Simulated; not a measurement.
# Tm3ZrO: one candidate of a structure search

The task: take a trial cell of Tm3ZrO to zero force and stress.

Program: an electronic-structure code. Level of theory: DFT PBE, scalar-relativistic, plane waves, PAW; 4f electrons in the core of a trivalent norm-conserving potential. These are calculated values, not measurements.

### Step 1. The starting structure

The structure is cubic, space group Pm-3m (No. 221). Conventional cell: a = 4.407 Å, b = 4.407 Å, c = 4.407 Å, α = 90.00°, β = 90.00°, γ = 90.00°. Around Tm (site symmetry 4/mmm) lie 2 Zr at 2.20 Å and 8 Tm at 3.12 Å and 4 O at 3.12 Å. Zr (site symmetry m-3m) is surrounded by 6 Tm at 2.20 Å. O (site symmetry m-3m) is surrounded by 12 Tm at 3.12 Å.

Coordinates:

```
Tm Zr O
1.0
     4.40650    0.00000    0.00000
     0.00000    4.40650    0.00000
     0.00000    0.00000    4.40650
Tm Zr O
3 1 1
Direct
  0.50000 0.00000 0.00000
  0.00000 0.50000 0.00000
  0.00000 0.00000 0.50000
  0.00000 0.00000 0.00000
  0.50000 0.50000 0.50000
```

Recipe of the guess: species swapped into a database cell of KMnF3 (Pm-3m, No. 221), with O on the K sites, Zr on the Mn sites and Tm on the F sites. Its size is a rough estimate.

### Step 2. The guess as it stands, on a coarse mesh

Contents of input.yaml:

```yaml
crystal:
  lattice:
    - [4.40650211, 0.0, 0.0]
    - [0.0, 4.40650211, 0.0]
    - [0.0, 0.0, 4.40650211]
  atoms:
    - { symbol: Tm, position: [0.5, 0.0, 0.0] }
    - { symbol: Tm, position: [0.0, 0.5, 0.0] }
    - { symbol: Tm, position: [0.0, 0.0, 0.5] }
    - { symbol: Zr, position: [0.0, 0.0, 0.0] }
    - { symbol: O, position: [0.5, 0.5, 0.5] }
basis:
  ecutwfc: 690
kpoints:
  mp_grid: { grid: [4, 4, 4] }
hamiltonian:
  xc: pbe
  pseudopotentials:
    kind: paw
    paw: { Tm: "pseudopotentials/pbe/nc/lanthanide_3plus/Tm.nc.paw" }
scf:
  occupations: { method: gaussian, width: 0.1 }
  lower_state_search: "off"
output:
  forces: true
  stress: true
  eigenvalues: true
```

Started as:

```
dft run input.yaml --threads 1 --pin off --max-ram 2560MiB --backend cpu --events-out ev --progress --plain --runs-dir out
```

Standard output (excerpt; [...] marks lines left out):

```text
[...]
SCF converged after 12 iterations
Free energy (F): -8479.064913 eV
[...]
E sigma→0 (E₀):  -8479.046958 eV
Entropy (-TS):   -0.035909 eV (-7.182 meV/atom)
Fermi energy:    15.432984 eV
[...]
--- Forces (eV/Å), atoms counted from 1 ---
  atom   1  Tm    -0.00000000    -0.00000000    -0.00000000
  atom   2  Tm     0.00000000     0.00000000    -0.00000000
  atom   3  Tm     0.00000000     0.00000000    -0.00000000
  atom   4  Zr    -0.00000000     0.00000000     0.00000000
  atom   5  O      0.00000000    -0.00000000     0.00000000
[...]
--- Stress (GPa, compression-positive) ---
       61.159630      -0.000000       0.000000
        0.000000      61.159630       0.000000
        0.000000       0.000000      61.159630
  P = ⅓ Tr σ = 61.1596 GPa (611.596 kbar)
--- Band table (eV; the first three rows and the last of 10) ---
[...]
```

Run time: 12 s. Hardware: 1 thread of Intel Xeon at 2.50GHz (Skylake/Cascade Lake), shared host; peak memory 0.4 GiB.

The probe gives pressure 61.2 GPa, largest force 0.00 eV/Å, gap on this mesh none (metal). A cheap, loose relaxation comes first.

### Step 3. Coarse relaxation

Edit input.yaml of step 2 so:

```diff
@@ -27 +27,6 @@
   eigenvalues: true
+relax:
+  adjacent_minimum: "off"
+  f_tol: 0.04
+  max_steps: 70
+  cell: { stress_tol: 0.4 }
```

Started as:

```
dft run input.yaml --threads 1 --pin off --max-ram 2560MiB --backend cpu --events-out ev --progress --plain --runs-dir out
```

Standard output:

```text
Warning: RAYON_NUM_THREADS=1 ignored (pool sized by the plan → 1); use --threads N
Tm: read from a norm-conserving record beside PAW files; such a site has no one-centre terms, and under a hybrid no exact exchange with its core (scaled_semilocal), whatever hamiltonian.pseudopotentials.frozen_core_exchange says
Engine: dft, x86_64-unknown-linux-gnu
Pseudopotentials: kind: paw
Pseudopotential: Tm, nc, valence charge 11, recommended cutoff 680.284656 eV (normal), <dir>
Pseudopotential: Zr, paw, valence charge 12, recommended cutoff 420 eV (normal), Zr.paw
Pseudopotential: O, paw, valence charge 6, recommended cutoff 420 eV (normal), O.paw
Functional definition: PBE
  parameter kappa = 0.804
  parameter beta = 0.06672455060314922
  exchange = pbe_x(kappa = kappa, mu = beta*pi^2/3)
  correlation = pbe_c(beta = beta)
Crystal: 5 atoms, lattice volume = 85.562 Å³
Basis set: ecut = 690 eV, 3575 PW (Γ), exchange–correlation on 80×80×80 points (8 copies of the dense FFT grid, shifted against one another)
Bands: 31, of which v1, the nominal top of the filled ones, is band 26 counted from 1 (25 counted from 0)
Symmetry: 48 space group operations
Space group: Pm-3m (ITA 221), of the structure as read, at distance tolerance 4.4e-5 Å
k-points: 10 of 64
Non-local potential: Tm, projectors of the file, l = 0: 2, l = 1: 2, l = 2: 2, l = 3: 1
Non-local potential: Zr, projectors of the file, l = 0: 3, l = 1: 2, l = 2: 2, l = 3: 2
Non-local potential: O, projectors of the file, l = 0: 2, l = 1: 2, l = 2: 1
PAW form: soft (Blöchl's): semilocal exchange-correlation on the pseudo side does not see the compensation charge
PAW one-centre angular grid: Zr, 590 points (default); XC on 64 Gauss nodes
PAW one-centre angular grid: O, 110 points (default); XC on 64 Gauss nodes
Initial density: superposition of atomic densities (chi_scale 0.1, normalization cell, long waves kept (reshape's long-wave potential 0.02 eV rms))
Initial wavefunctions: pseudopotential atomic-orbital guess
Functional: x = pbe(κ = 0.804, μ = 0.2195149727645171), c = pbe(β = 0.06672455060314922)
SCF iter   1: F=—  HF=-8523.831550 eV  |F-HF|=—  |Δ(HF+E_count)|=         —  Δρ=3.77e-1  dr2=2.89e2  ethr=3.10e-3  ⟨swp⟩=7.0  Hψ=1425  notcnv=0
preconditioner: auto → Resta (q_TF=auto, 2.503 Å⁻¹)  ε∞=8.8  [insulator: Δε(μ)=0.137 eV  Ē_g=6.283 eV  σ=0.100 eV  W_gap=0.66  n_scr=26 (ndim 8)  ℏωp=17.5 eV  f_vac=0.000  D(μ)=3.73/eV (n_scr^D=26)  ε∞_Penn≈8.8]
SCF iter   2: F=—  HF=-8491.144133 eV  |F-HF|=—  |Δ(HF+E_count)|=    3.27e1  Δρ=2.66e-1  dr2=5.05e1  ethr=3.10e-3  ⟨swp⟩=6.6  Hψ=1471  notcnv=0  defer=5
SCF iter   3: F=—  HF=-8479.928321 eV  |F-HF|=—  |Δ(HF+E_count)|=    1.12e1  Δρ=5.64e-2  dr2=4.08e0  ethr=3.10e-3  ⟨swp⟩=4.6  Hψ=747  notcnv=0  defer=6
SCF iter   4: F=—  HF=-8479.463235 eV  |F-HF|=—  |Δ(HF+E_count)|=   4.65e-1  Δρ=5.14e-2  dr2=3.06e0  ethr=3.10e-3  ⟨swp⟩=4.5  Hψ=664  notcnv=0  defer=7
SCF iter   5: F=—  HF=-8479.089180 eV  |F-HF|=—  |Δ(HF+E_count)|=   3.74e-1  Δρ=1.11e-2  dr2=1.22e-1  ethr=3.10e-3  ⟨swp⟩=3.4  Hψ=549  notcnv=0  defer=5
SCF iter   6: F=—  HF=-8479.082182 eV  |F-HF|=—  |Δ(HF+E_count)|=   7.00e-3  Δρ=9.69e-3  dr2=1.64e-1  ethr=2.38e-4  ⟨swp⟩=2.4  Hψ=534  notcnv=0  defer=4
SCF iter   7: F=—  HF=-8479.065660 eV  |F-HF|=—  |Δ(HF+E_count)|=   1.65e-2  Δρ=2.11e-3  dr2=5.43e-3  ethr=2.38e-4  ⟨swp⟩=2.1  Hψ=378  notcnv=0  defer=4
SCF iter   8: F=—  HF=-8479.065078 eV  |F-HF|=—  |Δ(HF+E_count)|=   5.82e-4  Δρ=7.67e-4  dr2=8.98e-4  ethr=1.07e-5  ⟨swp⟩=1.9  Hψ=426  notcnv=0  defer=4
SCF iter   9: F=—  HF=-8479.064956 eV  |F-HF|=—  |Δ(HF+E_count)|=   1.22e-4  Δρ=3.22e-4  dr2=1.78e-4  ethr=1.76e-6  ⟨swp⟩=1.4  Hψ=316  notcnv=0  defer=4
SCF iter  10: F=—  HF=-8479.064933 eV  |F-HF|=—  |Δ(HF+E_count)|=   2.35e-5  Δρ=1.86e-4  dr2=5.47e-5  ethr=3.48e-7  ⟨swp⟩=1.6  Hψ=323  notcnv=0  defer=4
SCF iter  11: F=—  HF=-8479.064913 eV  |F-HF|=—  |Δ(HF+E_count)|=   2.00e-5  Δρ=1.28e-5  dr2=3.84e-7  ethr=1.07e-7  ⟨swp⟩=2.0  Hψ=348  notcnv=0  defer=4
SCF iter  12: F=-8479.064913 eV  HF=-8479.064913 eV  |F-HF|=6.63e-9  |Δ(HF+E_count)|=   1.44e-8  Δρ=2.50e-6  dr2=9.41e-9  ethr=1.96e-10  ⟨swp⟩=10.7  Hψ=1554  notcnv=0
SCF 1 converged in 12 iterations: F = -8479.064913 eV  dr2 = 9.41e-9
relax step   1: F+E_penalty+E_count = -8479.06491263 eV  Δ(F+E_penalty+E_count) = +0.000e0 eV  max|allowed force component| = 2.551e-29 eV/Å  Δτ_max = 0.0000 Å  P = +61.160 GPa  Ω = 85.562 Å³  (12 SCF iters, dr2 threshold 1.00e-7 eV, accepted)
Crystal: 5 atoms, lattice volume = 98.696 Å³
Basis set: ecut = 690 eV, 3959 PW (Γ), exchange–correlation on 80×80×80 points (8 copies of the dense FFT grid, shifted against one another)
Initial density: handed on by an earlier stage of this run
Initial wavefunctions: those handed on with the density
SCF iter   1: F=—  HF=-8484.281557 eV  |F-HF|=—  |Δ(HF+E_count)|=         —  Δρ=6.68e-2  dr2=9.72e0  ethr=3.10e-3  ⟨swp⟩=8.2  Hψ=1400  notcnv=0
preconditioner: auto → Kerker (q_TF=auto, 2.444 Å⁻¹)  [metal: Δε(μ)=0.073 eV  Ē_g=3.894 eV  σ=0.100 eV  W_gap=0.37  n_scr=26 (ndim 8)  ℏωp=15.4 eV  f_vac=0.000  D(μ)=3.46/eV (n_scr^D=26)]
SCF iter   2: F=—  HF=-8483.185426 eV  |F-HF|=—  |Δ(HF+E_count)|=    1.10e0  Δρ=2.35e-2  dr2=1.98e0  ethr=3.10e-3  ⟨swp⟩=2.2  Hψ=526  notcnv=0  defer=6
preconditioner: auto → Resta (q_TF=auto, 2.444 Å⁻¹)  ε∞=18.7  [insulator: Δε(μ)=0.171 eV  Ē_g=3.661 eV  σ=0.100 eV  W_gap=0.74  n_scr=26 (ndim 8)  ℏωp=15.4 eV  f_vac=0.000  D(μ)=4.31/eV (n_scr^D=32)  ε∞_Penn≈18.7]
SCF iter   3: F=—  HF=-8482.915835 eV  |F-HF|=—  |Δ(HF+E_count)|=   2.70e-1  Δρ=1.29e-2  dr2=1.30e-1  ethr=3.10e-3  ⟨swp⟩=2.2  Hψ=471  notcnv=0  defer=7
SCF iter   4: F=—  HF=-8482.901228 eV  |F-HF|=—  |Δ(HF+E_count)|=   1.46e-2  Δρ=4.88e-3  dr2=8.67e-2  ethr=2.54e-4  ⟨swp⟩=2.0  Hψ=449  notcnv=0  defer=7
SCF iter   5: F=—  HF=-8482.891476 eV  |F-HF|=—  |Δ(HF+E_count)|=   9.75e-3  Δρ=1.01e-3  dr2=3.63e-3  ethr=1.70e-4  ⟨swp⟩=1.4  Hψ=311  notcnv=0  defer=7
SCF iter   6: F=—  HF=-8482.890874 eV  |F-HF|=—  |Δ(HF+E_count)|=   6.02e-4  Δρ=2.68e-4  dr2=1.63e-4  ethr=7.12e-6  ⟨swp⟩=1.6  Hψ=349  notcnv=0  defer=7
SCF iter   7: F=—  HF=-8482.890926 eV  |F-HF|=—  |Δ(HF+E_count)|=   5.13e-5  Δρ=5.77e-5  dr2=8.98e-6  ethr=3.19e-7  ⟨swp⟩=2.0  Hψ=396  notcnv=0  defer=7
SCF iter   8: F=-8482.890924 eV  HF=-8482.890924 eV  |F-HF|=2.18e-7  |Δ(HF+E_count)|=   1.25e-6  Δρ=1.46e-5  dr2=3.26e-7  ethr=9.80e-10  ⟨swp⟩=8.8  Hψ=1592  notcnv=0
SCF 2 converged in 8 iterations: F = -8482.890924 eV  dr2 = 3.26e-7
relax step   2: F+E_penalty+E_count = -8482.89092408 eV  Δ(F+E_penalty+E_count) = -3.826e0 eV  max|allowed force component| = 5.022e-30 eV/Å  Δτ_max = 0.0000 Å  P = +35.468 GPa  Ω = 98.696 Å³  energy of the carried Pulay correction = -2.610e-2 eV  (8 SCF iters, dr2 threshold 5.00e-7 eV, accepted)
Crystal: 5 atoms, lattice volume = 113.109 Å³
Basis set: ecut = 690 eV, 4697 PW (Γ), exchange–correlation on 80×80×80 points (8 copies of the dense FFT grid, shifted against one another)
SCF iter   1: F=—  HF=-8486.482556 eV  |F-HF|=—  |Δ(HF+E_count)|=         —  Δρ=5.96e-2  dr2=9.36e0  ethr=3.10e-3  ⟨swp⟩=8.8  Hψ=1413  notcnv=0
preconditioner: auto → Kerker (q_TF=auto, 2.389 Å⁻¹)  [metal: Δε(μ)=0.117 eV  Ē_g=3.420 eV  σ=0.100 eV  W_gap=0.45  n_scr=26 (ndim 8)  ℏωp=14.4 eV  f_vac=0.000  D(μ)=3.24/eV (n_scr^D=26)]
SCF iter   2: F=—  HF=-8485.523853 eV  |F-HF|=—  |Δ(HF+E_count)|=   9.59e-1  Δρ=2.18e-2  dr2=2.00e0  ethr=3.10e-3  ⟨swp⟩=2.0  Hψ=501  notcnv=0  defer=5
preconditioner: auto → Resta (q_TF=auto, 2.389 Å⁻¹)  ε∞=21.0  [insulator: Δε(μ)=0.185 eV  Ē_g=3.222 eV  σ=0.100 eV  W_gap=0.76  n_scr=26 (ndim 8)  ℏωp=14.4 eV  f_vac=0.000  D(μ)=2.53/eV (n_scr^D=18)  ε∞_Penn≈21.0]
SCF iter   3: F=—  HF=-8485.243925 eV  |F-HF|=—  |Δ(HF+E_count)|=   2.80e-1  Δρ=7.54e-3  dr2=5.37e-2  ethr=3.10e-3  ⟨swp⟩=1.9  Hψ=416  notcnv=0  defer=5
SCF iter   4: F=—  HF=-8485.233032 eV  |F-HF|=—  |Δ(HF+E_count)|=   1.09e-2  Δρ=2.73e-3  dr2=2.97e-2  ethr=1.05e-4  ⟨swp⟩=2.0  Hψ=479  notcnv=0  defer=8
SCF iter   5: F=—  HF=-8485.230990 eV  |F-HF|=—  |Δ(HF+E_count)|=   2.04e-3  Δρ=2.50e-3  dr2=1.36e-2  ethr=5.82e-5  ⟨swp⟩=2.0  Hψ=353  notcnv=0  defer=8
SCF iter   6: F=—  HF=-8485.229995 eV  |F-HF|=—  |Δ(HF+E_count)|=   9.95e-4  Δρ=5.90e-4  dr2=6.84e-4  ethr=2.66e-5  ⟨swp⟩=1.5  Hψ=307  notcnv=0  defer=8
SCF iter   7: F=—  HF=-8485.229934 eV  |F-HF|=—  |Δ(HF+E_count)|=   6.14e-5  Δρ=1.71e-4  dr2=5.09e-5  ethr=1.34e-6  ⟨swp⟩=1.6  Hψ=313  notcnv=0  defer=8
SCF iter   8: F=—  HF=-8485.230110 eV  |F-HF|=—  |Δ(HF+E_count)|=   1.76e-4  Δρ=1.41e-5  dr2=6.47e-7  ethr=9.98e-8  ⟨swp⟩=2.0  Hψ=356  notcnv=0  defer=8
SCF iter   9: F=-8485.230110 eV  HF=-8485.230110 eV  |F-HF|=6.77e-10  |Δ(HF+E_count)|=   3.49e-8  Δρ=2.45e-6  dr2=5.23e-9  ethr=9.80e-10  ⟨swp⟩=9.4  Hψ=1190  notcnv=0
SCF 3 converged in 9 iterations: F = -8485.230110 eV  dr2 = 5.23e-9
relax step   3: F+E_penalty+E_count = -8485.23010956 eV  Δ(F+E_penalty+E_count) = -2.339e0 eV  max|allowed force component| = 1.366e-29 eV/Å  Δτ_max = 0.0000 Å  P = +18.139 GPa  Ω = 113.109 Å³  energy of the carried Pulay correction = -5.080e-2 eV  (9 SCF iters, dr2 threshold 5.00e-7 eV, accepted)
[... 14 lines left out ...]
relax step   4: F+E_penalty+E_count = -8486.34538130 eV  Δ(F+E_penalty+E_count) = -1.115e0 eV  max|allowed force component| = 3.208e-30 eV/Å  Δτ_max = 0.0000 Å  P = +5.949 GPa  Ω = 128.861 Å³  energy of the carried Pulay correction = -7.409e-2 eV  (9 SCF iters, dr2 threshold 5.00e-7 eV, accepted)
[... 13 lines left out ...]
relax step   5: F+E_penalty+E_count = -8486.52969076 eV  Δ(F+E_penalty+E_count) = -1.843e-1 eV  max|allowed force component| = 6.484e-29 eV/Å  Δτ_max = 0.0000 Å  P = +1.020 GPa  Ω = 138.238 Å³  energy of the carried Pulay correction = -8.644e-2 eV  (8 SCF iters, dr2 threshold 5.00e-7 eV, accepted)
[... 11 lines left out ...]
relax step   6: F+E_penalty+E_count = -8486.53417570 eV  Δ(F+E_penalty+E_count) = -4.485e-3 eV  max|allowed force component| = 3.387e-29 eV/Å  Δτ_max = 0.0000 Å  P = +0.011 GPa  Ω = 140.562 Å³  energy of the carried Pulay correction = -8.935e-2 eV  (6 SCF iters, dr2 threshold 5.00e-7 eV, accepted)
[... 11 lines left out ...]
relax step   7: F+E_penalty+E_count = -8487.27826650 eV  Δ(F+E_penalty+E_count) = -7.441e-1 eV  max|allowed force component| = 4.575e-29 eV/Å  Δτ_max = 0.0000 Å  P = +4.219 GPa  Ω = 140.562 Å³  stress off target by 4.22e0 GPa  SCF on the basis re-selected at this cell (its energy is not comparable with the rows above)  (6 SCF iters)
[... 13 lines left out ...]
relax step   8: F+E_penalty+E_count = -8487.43437746 eV  Δ(F+E_penalty+E_count) = -1.561e-1 eV  max|allowed force component| = 5.575e-30 eV/Å  Δτ_max = 0.0000 Å  P = +0.913 GPa  Ω = 152.010 Å³  energy of the carried Pulay correction = -2.091e-2 eV  (8 SCF iters, dr2 threshold 5.00e-7 eV, accepted)
[... 12 lines left out ...]
relax step   9: F+E_penalty+E_count = -8487.43300619 eV  Δ(F+E_penalty+E_count) = +1.371e-3 eV  max|allowed force component| = 7.218e-30 eV/Å  Δτ_max = 0.0000 Å  P = -0.120 GPa  Ω = 156.555 Å³  energy of the carried Pulay correction = -3.316e-2 eV  (7 SCF iters, dr2 threshold 5.00e-7 eV, accepted)
Basis set: ecut = 690 eV, 6451 PW (Γ), exchange–correlation on 96×96×96 points (8 copies of the dense FFT grid, shifted against one another)
iter 1 solved again at ethr=1.56e-6 eV; its pass at ethr=3.10e-3 eV (dr2=7.97e-4 eV) is discarded
SCF iter   1: F=—  HF=-8487.466926 eV  |F-HF|=—  |Δ(HF+E_count)|=         —  Δρ=5.26e-4  dr2=2.70e-5  ethr=1.56e-6  ⟨swp⟩=3.0  Hψ=2050  notcnv=0
preconditioner: auto → Resta (q_TF=auto, 2.263 Å⁻¹)  ε∞=27.6  [insulator: Δε(μ)=0.126 eV  Ē_g=2.374 eV  σ=0.100 eV  W_gap=0.52  n_scr=26 (ndim 8)  ℏωp=12.2 eV  f_vac=0.000  D(μ)=2.98/eV (n_scr^D=18)  ε∞_Penn≈27.6]
SCF iter   2: F=—  HF=-8487.467190 eV  |F-HF|=—  |Δ(HF+E_count)|=   2.64e-4  Δρ=2.72e-4  dr2=7.20e-6  ethr=5.30e-8  ⟨swp⟩=2.2  Hψ=494  notcnv=0
SCF iter   3: F=—  HF=-8487.467273 eV  |F-HF|=—  |Δ(HF+E_count)|=   8.25e-5  Δρ=5.28e-6  dr2=2.96e-8  ethr=1.41e-8  ⟨swp⟩=2.1  Hψ=507  notcnv=0
SCF iter   4: F=—  HF=-8487.467492 eV  |F-HF|=—  |Δ(HF+E_count)|=   2.19e-4  Δρ=1.26e-6  dr2=2.45e-9  ethr=6.27e-12  ⟨swp⟩=4.0  Hψ=1343  notcnv=0
iter 5 did not close the SCF: its close was put off for the readings that it lacked (scf_convergence_deferred on its scf_iter line)
SCF iter   5: F=-8487.467492 eV  HF=-8487.467492 eV  |F-HF|=2.15e-10  |Δ(HF+E_count)|=   1.56e-9  Δρ=3.71e-7  dr2=4.01e-10  ethr=4.80e-12  ⟨swp⟩=2.0  Hψ=382  notcnv=0
SCF iter   6: F=-8487.467492 eV  HF=-8487.467492 eV  |F-HF|=5.46e-12  |Δ(HF+E_count)|=  2.91e-10  Δρ=1.11e-7  dr2=2.28e-11  ethr=1.00e-12  ⟨swp⟩=2.1  Hψ=957  notcnv=0
SCF 10 converged in 6 iterations: F = -8487.467492 eV  dr2 = 2.28e-11
relax step  10: F+E_penalty+E_count = -8487.46749196 eV  Δ(F+E_penalty+E_count) = -3.449e-2 eV  max|allowed force component| = 3.351e-30 eV/Å  Δτ_max = 0.0000 Å  P = -0.105 GPa  Ω = 156.555 Å³  stress off target by 1.05e-1 GPa  SCF on the basis re-selected at this cell (its energy is not comparable with the rows above)  (6 SCF iters)
basis re-selected at this cell: Δ(F+E_penalty+E_count) = -3.449e-2 eV, ΔP = +0.015 GPa vs the last step (what re-selecting the basis moved, of the pressure what is left beyond the Pulay correction that the steps carried, after the strain that the cell walked since its last selection, with what the two solves' SCF thresholds leave and, on support functions, any second-order correction that the steps lacked; it is no measure of the basis error at this ecutwfc). The dense FFT grid was sized anew with the basis: this SCF ran on 48×48×48 points, the steps before it on 45×45×45, so part of this shift can come from that change (see relax.cell in the input reference). This SCF's stress stands 1.05e-1 GPa from its target on what of the cell is left free (relax.cell.stress_tol is 4.00e-1 GPa) and its largest allowed force component is 3.35e-30 eV/Å (relax.f_tol is 4.00e-2 eV/Å): within both
SCF converged after 6 iterations
Free energy (F): -8487.467492 eV
Harris-Foulkes:  -8487.467492 eV  (|F-HF|=5.46e-12)
Internal energy: -8487.452576 eV  (E = F + TS)
E sigma→0 (E₀):  -8487.460034 eV
Entropy (-TS):   -0.014916 eV (-2.983 meV/atom)
Fermi energy:    6.950259 eV
--- Per-component energies (eV) ---
  E_band       = -724.246356
  E_kinetic    = 1440.540890
  E_local      = -3835.872642  (includes V_loc(G=0)·N_el)
  E_nonlocal   = 79.889507
  E_hartree    = 1309.946925
  E_xc         = -1182.960163
  E_vxc        = -912.699970  (∫ρ·V_xc dr)
  E_paw        = -3111.997785  (= ΣΔE_a)
  E_vpaw       = -115.998187  (= ΣTr[D̂ρ^β])
  E_aug_tail   = 0.000244  (compensation charges beyond the density's cutoff)
  E_ewald      = -3186.999553
  E_smearing   = -0.014916  (= −TS)
  E_closure    = 0.000000  (closes the sum)
  Σ components = -8487.467492   (vs F -8487.467492, Δ=0.00e0)
--- Forces (eV/Å), atoms counted from 1 ---
  atom   1  Tm     0.00000000    -0.00000000     0.00000000
  atom   2  Tm     0.00000000    -0.00000000    -0.00000000
  atom   3  Tm     0.00000000     0.00000000     0.00000000
  atom   4  Zr     0.00000000    -0.00000000     0.00000000
  atom   5  O     -0.00000000     0.00000000    -0.00000000
  max |Σ_I F_I| component: 2.70e-30 eV/Å
--- Stress (GPa, compression-positive) ---
       -0.105053       0.000000       0.000000
        0.000000      -0.105053       0.000000
        0.000000       0.000000      -0.105053
  P = ⅓ Tr σ = -0.1051 GPa (-1.051 kbar)
--- Band table (eV; the first three rows and the last of 10) ---
  k-point 0: bands = ["-45.9823", "-45.9631", "-45.9631", "-40.2664", "-19.8317", "-19.8317", "-19.8317", "-18.7564", "-18.7564", "-18.7564", "-18.7497", "-18.7497", "-18.7497", "-17.4615", "-17.4615", "-17.4615", "-8.2798", "3.0864", "5.1909", "5.1909", "5.1909", "5.6950", "5.6950", "6.0221", "6.0221", "6.0221", "7.2063", "7.5063", "7.5063", "9.9740", "9.9740"]
  k-point 1: bands = ["-45.9796", "-45.9648", "-45.9631", "-40.2697", "-19.8238", "-19.8238", "-19.5382", "-18.7619", "-18.7619", "-18.7573", "-18.7523", "-18.7523", "-18.7522", "-17.8350", "-17.4647", "-17.4647", "-8.2776", "3.3949", "5.2382", "5.4188", "5.4188", "5.6711", "5.8050", "6.1491", "6.1491", "6.2047", "7.5142", "7.7755", "7.8392", "9.1279", "9.1279"]
  k-point 2: bands = ["-45.9759", "-45.9676", "-45.9631", "-40.2731", "-19.8157", "-19.8157", "-18.9400", "-18.8005", "-18.7694", "-18.7694", "-18.7579", "-18.7530", "-18.7530", "-18.4657", "-17.4679", "-17.4679", "-8.2754", "3.6965", "5.2880", "5.5739", "5.5739", "5.8248", "5.9107", "6.0118", "6.5832", "6.5832", "8.0819", "8.1569", "8.1608", "8.1608", "8.3111"]
  k-point 9: bands = ["-45.9676", "-45.9676", "-45.9676", "-40.2867", "-18.8680", "-18.8356", "-18.8356", "-18.8356", "-18.7659", "-18.7659", "-18.7046", "-18.7046", "-18.7046", "-18.6347", "-18.6347", "-18.6347", "-8.2735", "5.6687", "5.6687", "5.6687", "5.9064", "5.9064", "5.9064", "7.7140", "7.7315", "7.7315", "7.7315", "7.8309", "8.6674", "8.6674", "8.6674"]
--- Relaxed structure (8 steps of the walk, 8 accepted, 2 SCFs on fresh bases) ---
  F+E_penalty+E_count = -8487.46749196 eV   max|allowed force component| = 3.351e-30 eV/Å   (the final SCF, on the basis selected at the relaxed cell)
  cell:  # Å, volume = 156.5548 Å³
    - [5.389586217191671, 5.0716194385342234e-33, -2.5679065925163142e-33]
    - [1.990131527514646e-33, 5.389586217191671, -1.5407439555097887e-33]
    - [-2.0543252740130508e-33, -1.0271626370065257e-33, 5.389586217191671]
  atoms:
    - { symbol: Tm, position: [0.5, 1.778423976488344e-37, 2.5040209590444593e-37] }
    - { symbol: Tm, position: [1.0243722101460224e-37, 0.5, 7.967339414822673e-38] }
    - { symbol: Tm, position: [1.0243722104545664e-37, -3.058889239874718e-37, 0.5] }
    - { symbol: Zr, position: [2.731659228047471e-37, -2.8454783617925596e-38, -3.4145740364159384e-38] }
    - { symbol: O, position: [0.5, 0.5, 0.5] }
```

It took 1.9 min on 1 thread of Intel Xeon at 2.50GHz (Skylake/Cascade Lake), shared host; peak memory 0.51 GiB.

Relaxation path:

```
step  E - E(step 1) (eV/cell)  largest force component (eV/Å)  pressure (GPa)  volume (Å³)
   1                   0.0000                          0.0000           61.16        85.56
   2                  -3.8260                          0.0000           35.47        98.70
   3                  -6.1652                          0.0000           18.14       113.11
   4                  -7.2805                          0.0000            5.95       128.86
   5                  -7.4648                          0.0000            1.02       138.24
   6                  -7.4693                          0.0000            0.01       140.56
   7                  -8.2134                          0.0000            4.22       140.56
   8                  -8.3695                          0.0000            0.91       152.01
   9                  -8.3681                          0.0000           -0.12       156.55
  10                  -8.4026                          0.0000           -0.11       156.55
```

Step 1 is the start. Steps 7, 10 each repeat the geometry before them on a plane-wave basis chosen anew, so the energy can jump there without any move. The walk judges its steps with a correction for the finite basis (Pulay term) that this column leaves out, so accepted steps can climb here and lower ones be refused.

|  | before | after | change |
| --- | --- | --- | --- |
| a (Å) | 4.407 | 5.390 | +22.3 % |
| b (Å) | 4.407 | 5.390 | +22.3 % |
| c (Å) | 4.407 | 5.390 | +22.3 % |
| volume (Å³/atom) | 17.11 | 31.31 | +83.0 % |
| shortest distance (Å) | 2.203 | 2.695 | +22.3 % |
| space group (0.01 Å) | Pm-3m | Pm-3m | same |

The run keeps the 48 symmetry operations of the start, so it could not have lowered the symmetry.

(Continued in part 2 of 2.)
